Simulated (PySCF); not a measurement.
**AtO⁺ (triplet): changing the method**

What do other methods print for AtO⁺ (triplet)?

Computed with PySCF 2.14.0. Level: method and basis as typed in the scripts.

5 further runs of the same task are left out: 2 for a known fault of the program, 3 that didn't finish.

### Step 1. The starting structure

AtO⁺ (triplet): 2 atoms, charge 1, spin multiplicity 3.

Bond lengths: At1–O2 2.019 Å.

### Step 2. Base script

input.py reads:

```python
from pyscf import gto, scf

mol = gto.M(
    atom='At 0 0 0; O 0 0 2.019',
    basis='def2-svpd',
    ecp={'At': 'def2-svpd'},
    charge=1,
    spin=2,
    verbose=3,
)
mf = scf.UHF(mol)
mf.kernel()
mf.stability(internal=True, external=True)
mf.dip_moment()
print('orbital energies (hartree):', [e[max(0, n-3):n+3].round(4) for e, n in zip(mf.mo_energy, mol.nelec)])
```

Started as:

```console
OMP_NUM_THREADS=1 python input.py
```

The log of this run is left out.

Base result: E(SCF) = -335.717796 Eh, ⟨S²⟩ = 2.061, internal stable; real -> complex stable; UHF/UKS -> GHF/GKS stable.

The bond length is a typed value, not an optimised one. The dipole of an ion depends on the origin. The triplet is typed in the script; nothing here shows that it is the ground state.

### Step 3. SCF alone

Variant 1 changes step after the SCF: stability → none.

Edit input.py of step 2 so:

```diff
@@ -12,3 +12,2 @@
 mf.kernel()
-mf.stability(internal=True, external=True)
 mf.dip_moment()
```

Started as:

```console
OMP_NUM_THREADS=1 python input.py
```

The log of the run:

```text
WARN: HOMO -0.855860944854107 >= LUMO -0.855860944854137

converged SCF energy = -335.717795801199  <S^2> = 2.0611739  2S+1 = 3.0405091

WARN: System has nonzero charge 1; the dipole moment is origin-dependent.
Location of origin: [0. 0. 0.]

Dipole moment(X, Y, Z, Debye):  0.00000, -0.00000,  0.85162
orbital energies (hartree): [array([-0.9558, -0.6501, -0.6501, -0.2555, -0.0988, -0.0637]), array([-0.8474, -0.6489, -0.6489, -0.2574, -0.2574, -0.2306])]
```

Wall time 1.2 s (1 thread of Arm Neoverse V1, shared host).

This run: E(SCF) = -335.717796 Eh (no change), ⟨S²⟩ = 2.061.

### Step 4. O3lyp (UKS)

Variant 2 changes functional: none (Hartree–Fock) → o3lyp; SCF type: UHF → UKS; step after the SCF: stability → analyze.

Edit input.py of step 2 so:

```diff
@@ -1,2 +1,2 @@
-from pyscf import gto, scf
+from pyscf import gto, dft
 
@@ -10,5 +10,5 @@
 )
-mf = scf.UHF(mol)
+mf = dft.UKS(mol, xc='o3lyp')
 mf.kernel()
-mf.stability(internal=True, external=True)
+mf.mulliken_pop()
 mf.dip_moment()
```

Started as:

```console
OMP_NUM_THREADS=1 python input.py
```

The log of the run:

```text
converged SCF energy = -337.450002186753  <S^2> = 2.0150807  2S+1 = 3.010037
 ** Mulliken pop       alpha | beta **
pop of  0 At 5s        1.42837 | 1.42849
pop of  0 At 6s       -0.37987 | -0.37970
pop of  0 At 7s        0.74610 | 0.75355
pop of  0 At 8s        0.17790 | 0.16975
pop of  0 At 9s       -0.01108 | -0.00305
pop of  0 At 5px       0.51935 | 0.54072
pop of  0 At 5py       0.51935 | 0.54072
pop of  0 At 5pz       0.54388 | 0.54098
pop of  0 At 6px       0.49534 | 0.46795
pop of  0 At 6py       0.49534 | 0.46795
pop of  0 At 6pz       0.46343 | 0.46746
pop of  0 At 7px       0.61084 | 0.29997
pop of  0 At 7py       0.61084 | 0.29997
pop of  0 At 7pz       0.24794 | 0.29177
pop of  0 At 8px       0.37532 | 0.18308
pop of  0 At 8py       0.37532 | 0.18308
pop of  0 At 8pz       0.04265 | 0.06079
pop of  0 At 9px      -0.00250 | -0.00487
pop of  0 At 9py      -0.00250 | -0.00487
pop of  0 At 9pz      -0.00103 | -0.00129
pop of  0 At 5dxy      0.98057 | 0.98362
pop of  0 At 5dyz      0.98158 | 0.98283
pop of  0 At 5dz^2     0.98151 | 0.98271
pop of  0 At 5dxz      0.98158 | 0.98283
pop of  0 At 5dx2-y2    0.98057 | 0.98362
pop of  0 At 6dxy      0.01984 | 0.01663
pop of  0 At 6dyz      0.03010 | 0.02492
pop of  0 At 6dz^2     0.02644 | 0.02355
pop of  0 At 6dxz      0.03010 | 0.02491
pop of  0 At 6dx2-y2    0.01984 | 0.01663
pop of  0 At 7dxy     -0.00040 | -0.00026
pop of  0 At 7dyz     -0.00482 | -0.00480
pop of  0 At 7dz^2    -0.00378 | -0.00353
pop of  0 At 7dxz     -0.00482 | -0.00480
pop of  0 At 7dx2-y2   -0.00040 | -0.00026
pop of  1 O 1s        0.99518 | 0.99530
pop of  1 O 2s        0.61966 | 0.58360
pop of  1 O 3s        0.37680 | 0.40579
pop of  1 O 4s        0.04058 | 0.04903
pop of  1 O 2px       0.64059 | 0.25441
pop of  1 O 2py       0.64059 | 0.25441
pop of  1 O 2pz       0.41824 | 0.35643
pop of  1 O 3px       0.33320 | 0.19952
pop of  1 O 3py       0.33320 | 0.19952
pop of  1 O 3pz       0.26301 | 0.25620
pop of  1 O 4px       0.01767 | 0.03880
pop of  1 O 4py       0.01767 | 0.03880
pop of  1 O 4pz       0.01766 | 0.01602
pop of  1 O 3dxy      0.00000 | 0.00000
pop of  1 O 3dyz      0.00067 | 0.00081
pop of  1 O 3dz^2     0.00158 | 0.00159
pop of  1 O 3dxz      0.00067 | 0.00081
pop of  1 O 3dx2-y2    0.00000 | 0.00000
pop of  1 O 4dxy     -0.00001 | 0.00001
pop of  1 O 4dyz      0.00266 | 0.01668
pop of  1 O 4dz^2     0.00483 | 0.00455
pop of  1 O 4dxz      0.00266 | 0.01668
pop of  1 O 4dx2-y2   -0.00001 | 0.00001
In total            17.00000 | 15.00000
 ** Mulliken atomic charges   ( Nelec_alpha | Nelec_beta ) **
charge of  0At =      1.41606  (    12.27289     11.31105 )
charge of  1O =     -0.41606  (     4.72711      3.68895 )

WARN: System has nonzero charge 1; the dipole moment is origin-dependent.
Location of origin: [0. 0. 0.]

Dipole moment(X, Y, Z, Debye): -0.00000, -0.00000, -1.06632
orbital energies (hartree): [array([-0.6553, -0.5478, -0.5478, -0.3916, -0.1936, -0.1298]), array([-0.6415, -0.5728, -0.5728, -0.4514, -0.4514, -0.3636])]
```

Run time: 4.3 s. Hardware: 1 thread of Arm Neoverse V1, shared host; peak memory 0.21 GiB.

This run: E(SCF) = -337.450002 Eh, ⟨S²⟩ = 2.015.

### Step 5. Geometry optimisation

Variant 3 changes step after the SCF: stability → optimize.

input.py reads:

```python
from pyscf import gto, scf
from pyscf.geomopt.geometric_solver import optimize

mol = gto.M(
    atom='At 0 0 0; O 0 0 2.019',
    basis='def2-svpd',
    ecp={'At': 'def2-svpd'},
    charge=1,
    spin=2,
    verbose=3,
)
mf = scf.UHF(mol)
mf.kernel()
mol_eq = optimize(mf, maxsteps=30)
print('optimised geometry (angstrom)')
print(mol_eq.tostring('raw'))
print('orbital energies (hartree):', [e[max(0, n-3):n+3].round(4) for e, n in zip(mf.mo_energy, mol.nelec)])
```

Started as:

```console
OMP_NUM_THREADS=1 python input.py
```

The log of the run:

```text
converged SCF energy = -335.717795801199  <S^2> = 2.0611739  2S+1 = 3.0405091
input.py

Current date and time:

#|     Arguments passed to driver run_optimizer():      |#
logIni                    <dir>
maxiter                   30
----------------------------------------------------------
Custom engine selected.
Bonds will be generated from interatomic distances less than 1.20 times sum of covalent radii
6 internal coordinates being used (instead of 6 Cartesians)
Internal coordinate system (atoms numbered from 1):
Distance 1-2
Translation-X 1-2
Translation-Y 1-2
Translation-Z 1-2
Rotation-A 1-2
Rotation-B 1-2
Rotation-C 1-2
> ===== Optimization Info: ====
> Job type: Energy minimization
> Maximum number of optimization cycles: 30
> Initial / maximum trust radius (Angstrom): 0.100 / 0.300
> Convergence Criteria:
> Will converge when all 5 criteria are reached:
>  |Delta-E| < 1.00e-06
>  RMS-Grad  < 3.00e-04
>  Max-Grad  < 4.50e-04
>  RMS-Disp  < 1.20e-03
>  Max-Disp  < 1.80e-03
> === End Optimization Info ===

Geometry optimization cycle 1
Cartesian coordinates (Angstrom)
 Atom        New coordinates             dX        dY        dZ
  At   0.000000   0.000000   0.000000    0.000000  0.000000  0.000000
   O   0.000000   0.000000   2.019000    0.000000  0.000000  0.000000

WARN: Mole.unit (angstrom) is changed to Bohr

converged SCF energy = -335.717795801199  <S^2> = 2.0611739  2S+1 = 3.0405091
--------------- UHF_Scanner gradients ---------------
         x                y                z
0 At    -0.0000000000     0.0000000000     0.0192926700
1 O     0.0000000000    -0.0000000000    -0.0192926700
----------------------------------------------
cycle 1: E = -335.717795801  dE = -335.718  norm(grad) = 0.027284
Step    0 : Gradient = 1.929e-02/1.929e-02 (rms/max) Energy = -335.7177958012
Hessian Eigenvalues: 5.00000e-02 5.00000e-02 5.00000e-02 ... 5.00000e-02 5.00000e-02 1.43759e-01

Geometry optimization cycle 2
Cartesian coordinates (Angstrom)
 Atom        New coordinates             dX        dY        dZ
  At   0.000000  -0.000000  -0.035508    0.000000 -0.000000 -0.035508
   O  -0.000000   0.000000   2.054508   -0.000000  0.000000  0.035508
converged SCF energy = -335.719739151569  <S^2> = 2.0531816  2S+1 = 3.0352474
--------------- UHF_Scanner gradients ---------------
         x                y                z
0 At    -0.0000000000     0.0000000000     0.0100292966
1 O     0.0000000000    -0.0000000000    -0.0100292966
----------------------------------------------
cycle 2: E = -335.719739152  dE = -0.00194335  norm(grad) = 0.0141836
Step    1 : Displace = 3.551e-02/3.551e-02 (rms/max) Trust = 1.000e-01 (=) Grad = 1.003e-02/1.003e-02 (rms/max) E (change) = -335.7197391516 (-1.943e-03) Quality = 1.501
Hessian Eigenvalues: 5.00000e-02 5.00000e-02 5.00000e-02 ... 5.00000e-02 5.00000e-02 6.90257e-02

Geometry optimization cycle 3
Cartesian coordinates (Angstrom)
 Atom        New coordinates             dX        dY        dZ
  At   0.000000  -0.000000  -0.073952    0.000000 -0.000000 -0.038444
   O  -0.000000   0.000000   2.092952   -0.000000  0.000000  0.038444
converged SCF energy = -335.720575191833  <S^2> = 2.0471885  2S+1 = 3.0312958
--------------- UHF_Scanner gradients ---------------
         x                y                z
0 At     0.0000000000    -0.0000000000     0.0016913975
1 O    -0.0000000000     0.0000000000    -0.0016913975
----------------------------------------------
cycle 3: E = -335.720575192  dE = -0.00083604  norm(grad) = 0.002392
Step    2 : Displace = 3.844e-02/3.844e-02 (rms/max) Trust = 1.414e-01 (+) Grad = 1.691e-03/1.691e-03 (rms/max) E (change) = -335.7205751918 (-8.360e-04) Quality = 1.147
Hessian Eigenvalues: 5.00000e-02 5.00000e-02 5.00000e-02 ... 5.00000e-02 5.00000e-02 5.73848e-02

Geometry optimization cycle 4
Cartesian coordinates (Angstrom)
 Atom        New coordinates             dX        dY        dZ
  At  -0.000000   0.000000  -0.081751   -0.000000  0.000000 -0.007799
   O   0.000000  -0.000000   2.100751    0.000000 -0.000000  0.007799
converged SCF energy = -335.720602233035  <S^2> = 2.0463311  2S+1 = 3.03073
--------------- UHF_Scanner gradients ---------------
         x                y                z
0 At    -0.0000000000     0.0000000000     0.0001514924
1 O     0.0000000000    -0.0000000000    -0.0001514924
----------------------------------------------
cycle 4: E = -335.720602233  dE = -2.70412e-05  norm(grad) = 0.000214243
Step    3 : Displace = 7.799e-03/7.799e-03 (rms/max) Trust = 2.000e-01 (+) Grad = 1.515e-04/1.515e-04 (rms/max) E (change) = -335.7206022330 (-2.704e-05) Quality = 1.085
Hessian Eigenvalues: 5.00000e-02 5.00000e-02 5.00000e-02 ... 5.00000e-02 5.00000e-02 5.22451e-02

Geometry optimization cycle 5
Cartesian coordinates (Angstrom)
 Atom        New coordinates             dX        dY        dZ
  At   0.000000  -0.000000  -0.082518    0.000000 -0.000000 -0.000767
   O  -0.000000   0.000000   2.101518   -0.000000  0.000000  0.000767
converged SCF energy = -335.720602456382  <S^2> = 2.0462669  2S+1 = 3.0306876
--------------- UHF_Scanner gradients ---------------
         x                y                z
0 At    -0.0000000000     0.0000000000     0.0000014619
1 O     0.0000000000    -0.0000000000    -0.0000014619
----------------------------------------------
cycle 5: E = -335.720602456  dE = -2.23348e-07  norm(grad) = 2.06738e-06
Step    4 : Displace = 7.672e-04/7.672e-04 (rms/max) Trust = 2.828e-01 (+) Grad = 1.462e-06/1.462e-06 (rms/max) E (change) = -335.7206024564 (-2.233e-07) Quality = 1.017
Hessian Eigenvalues: 5.00000e-02 5.00000e-02 5.00000e-02 ... 5.00000e-02 5.00000e-02 5.22451e-02
Converged! =D

    #| If this code has benefited your research, please support us by citing: |#
    #| Wang, L.-P.; Song, C.C. (2016) "Geometry optimization made simple with |#
    #| translation and rotation coordinates", J. Chem, Phys. 144, 214108.     |#
    #|                                     |#
optimised geometry (angstrom)
At          0.00000000       -0.00000000       -0.08251832
O          -0.00000000        0.00000000        2.10151832
orbital energies (hartree): [array([-0.9558, -0.6501, -0.6501, -0.2555, -0.0988, -0.0637]), array([-0.8474, -0.6489, -0.6489, -0.2574, -0.2574, -0.2306])]
```

It took 10 s on 1 thread of Arm Neoverse V1, shared host.

Result: at the starting geometry E(SCF) = -335.717796 Eh (no change), ⟨S²⟩ = 2.061, optimised bond 2.184 Å in 5 steps; the optimisation lowers the energy by 0.076 eV.

The steps of the relaxation:

```tsv
step	energy from step 1 (hartree)
1	0.000000
2	-0.001943
3	-0.002779
4	-0.002806
5	-0.002807
```

The bond:

```tsv
bond	before (Å)	after (Å)	change (Å)
At1–O2	2.019	2.184	+0.165
```

### Step 6. TDHF

Variant 4 changes step after the SCF: stability → tddft; number of roots: none → 8.

Edit input.py of step 2 so:

```diff
@@ -1,2 +1,2 @@
-from pyscf import gto, scf
+from pyscf import gto, scf, tdscf
 
@@ -12,3 +12,6 @@
 mf.kernel()
-mf.stability(internal=True, external=True)
+td = tdscf.TDHF(mf)
+td.nstates = 8
+td.kernel()
+td.analyze(verbose=3)
 mf.dip_moment()
```

Started as:

```console
OMP_NUM_THREADS=1 python input.py
```

The log of the run:

```text
WARN: HOMO -0.855860944854107 >= LUMO -0.855860944854137

converged SCF energy = -335.717795801199  <S^2> = 2.0611739  2S+1 = 3.0405091
Excitation energies (eV)
[1.28004091 1.28004091 1.9220781  1.9220781  2.21888411 2.22668074
 2.22668074 2.98519149]

** Excitation energies and oscillator strengths **
Excited State   1:      1.28004 eV    968.60 nm  f=0.0005
Excited State   2:      1.28004 eV    968.60 nm  f=0.0005
Excited State   3:      1.92208 eV    645.05 nm  f=0.0000
Excited State   4:      1.92208 eV    645.05 nm  f=0.0000
Excited State   5:      2.21888 eV    558.77 nm  f=0.0000
Excited State   6:      2.22668 eV    556.81 nm  f=0.0000
Excited State   7:      2.22668 eV    556.81 nm  f=0.0000
Excited State   8:      2.98519 eV    415.33 nm  f=0.0007

WARN: System has nonzero charge 1; the dipole moment is origin-dependent.
Location of origin: [0. 0. 0.]

Dipole moment(X, Y, Z, Debye):  0.00000, -0.00000,  0.85162
orbital energies (hartree): [array([-0.9558, -0.6501, -0.6501, -0.2555, -0.0988, -0.0637]), array([-0.8474, -0.6489, -0.6489, -0.2574, -0.2574, -0.2306])]
```

It took 17 s on 1 thread of Arm Neoverse V1, shared host; peak memory 0.24 GiB.

This run: E(SCF) = -335.717796 Eh (no change), ⟨S²⟩ = 2.061, excitations 1.28, 1.28, 1.92, 1.92, 2.22 eV.

### Step 7. Comparison

```tsv
run	E(SCF) (hartree)	from base (eV)	after the SCF
base	-335.717796	0	stable
SCF alone	-335.717796	0.0000	n/a
o3lyp (UKS)	-337.450002	not comparable	n/a
geometry optimisation	-335.717796	0.0000	bond 2.184 Å, -0.076 eV
TDHF	-335.717796	0.0000	lowest root found 1.28 eV
```

SCF columns refer to the geometry typed in the script.

Wall time on 1 thread of Arm Neoverse V1, shared host, start-up included: base 3.3 s; SCF alone 1.2 s; o3lyp (UKS) 4.3 s; geometry optimisation 10 s; TDHF 17 s.

**Reading.** Total energies of different functionals can't be compared with each other; differences within one functional can. The dearest run is “TDHF”, at 17 s against 3.3 s.
